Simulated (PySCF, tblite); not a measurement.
**C6H9BBrF: geometry, infrared bands and NMR shifts**

What infrared bands and NMR shifts should C6H9BBrF (`CC(C)[C@H](Br)C#CBF`) show?

The runs use tblite 0.8.0 and PySCF 2.14.0, with density-fitted response routines of our own; the level of theory stands in each step. All values are computed, except where a source is named. Atoms are numbered from 0 throughout.

## (1) The starting structure

18 atoms, charge 0, multiplicity 1; geometry from: force field or distance geometry start.

Bonds of the start (Å): C0–C1 1.53, C1–C2 1.56, C1–C3 1.55, C3–Br4 1.95, C3–C5 1.47, C5–C6 1.21, C6–B7 1.54, B7–F8 1.44, C0–H9 1.12, C0–H10 1.10, C0–H11 1.11, C1–H12 1.10, C2–H13 1.11, C2–H14 1.10, C2–H15 1.11, C3–H16 1.10, B7–H17 1.18.

## (2) Relaxing the molecule with GFN2-xTB

What the job is given:

```
{"job": {"kind": "relax", "xc": "GFN2-xTB", "basis": "xTB"}, "charge": 0, "multiplicity": 1}
C     -1.624500     1.120400    -0.192400
C     -1.290000    -0.356400    -0.387700
C     -1.158100    -1.059700     0.993000
C     -0.022400    -0.526900    -1.265500
Br     0.226700    -2.389400    -1.775300
C      1.195100    -0.055500    -0.595700
C      2.200000     0.342900    -0.050300
B      3.473900     0.846600     0.656400
F      3.401800     1.330900     2.009100
H     -2.591900     1.223700     0.372100
H     -0.836400     1.647800     0.370600
H     -1.763700     1.612500    -1.177500
H     -2.141200    -0.828800    -0.909600
H     -2.121600    -0.966900     1.541300
H     -0.953300    -2.128300     0.865700
H     -0.366200    -0.595300     1.615400
H     -0.149700     0.046400    -2.194000
H      4.512800     0.742300     0.112600
```

The run is started by

```bash
$ OMP_NUM_THREADS=1 python probes_run.py task.json out
```

The driver reads the jobs from task.json and runs them one after another.

**Question.** This job is followed by: GFN2-xTB harmonic vibrations, gas phase; GIAO PBE0/pcSseg-1 NMR shielding, non-relativistic, gas phase. Predict these results of the whole session: strongest single infrared mode (GFN2-xTB); zero-point energy (GFN2-xTB); 13C shifts against TMS (PBE0/pcSseg-1); 1H shifts against TMS (PBE0/pcSseg-1, means over atoms taken as alike); 79Br shifts against HBr (PBE0/pcSseg-1); 11B shifts against BF3·OEt2 (PBE0/pcSseg-1); 19F shifts against CFCl3 (PBE0/pcSseg-1).

The runs gave:

| quantity | value |
| --- | --- |
| strongest single infrared mode (GFN2-xTB) | 1297 cm⁻¹, 321 km/mol |
| zero-point energy (GFN2-xTB) | 84.8 kcal/mol |
| 13C shifts against TMS (PBE0/pcSseg-1) | 118.1, 104.6, 58.6, 41.0, 23.2, 19.3 ppm |
| 1H shifts against TMS (PBE0/pcSseg-1, means over atoms taken as alike) | 4.97, 4.80, 2.05, 1.34, 1.15 ppm |
| 79Br shifts against HBr (PBE0/pcSseg-1) | 707 ppm |
| 11B shifts against BF3·OEt2 (PBE0/pcSseg-1) | 38.7 ppm |
| 19F shifts against CFCl3 (PBE0/pcSseg-1) | -12.0 ppm |

In words: Relaxing lowered the energy by 0.395 eV in 119 steps; the close pair that moved most is B7–F8, from 1.439 to 1.317 Å. No mode is imaginary among the 48: a minimum at this level. The strongest single mode, at 1297 cm⁻¹, has its largest shares on B7, H12, F8 and C1 (the list is cut at 4 atoms). Unscaled tight-binding wavenumbers are off by several per cent, some by more. Its intensities can rank the bands wrongly. C3 stands next to heavy halogen, whose spin-orbit shielding this run leaves out, so the computed shift lies too far downfield, most of all for carbon beside Br or I. At PBE0/pcSseg-1: The largest span, 1948 ppm, is at Br4, where the paramagnetic term is -1208 ppm. Spin-orbit coupling is left out, which matters for shieldings and couplings at and beside the heavy atoms.

Wall time with 18 atoms in the input: PBE0/pcSseg-1 NMR shielding in PySCF, 33 s, on one thread of Intel Xeon 6975P-C. Time covers all that its run computed. The hosts were shared, so times are rough.
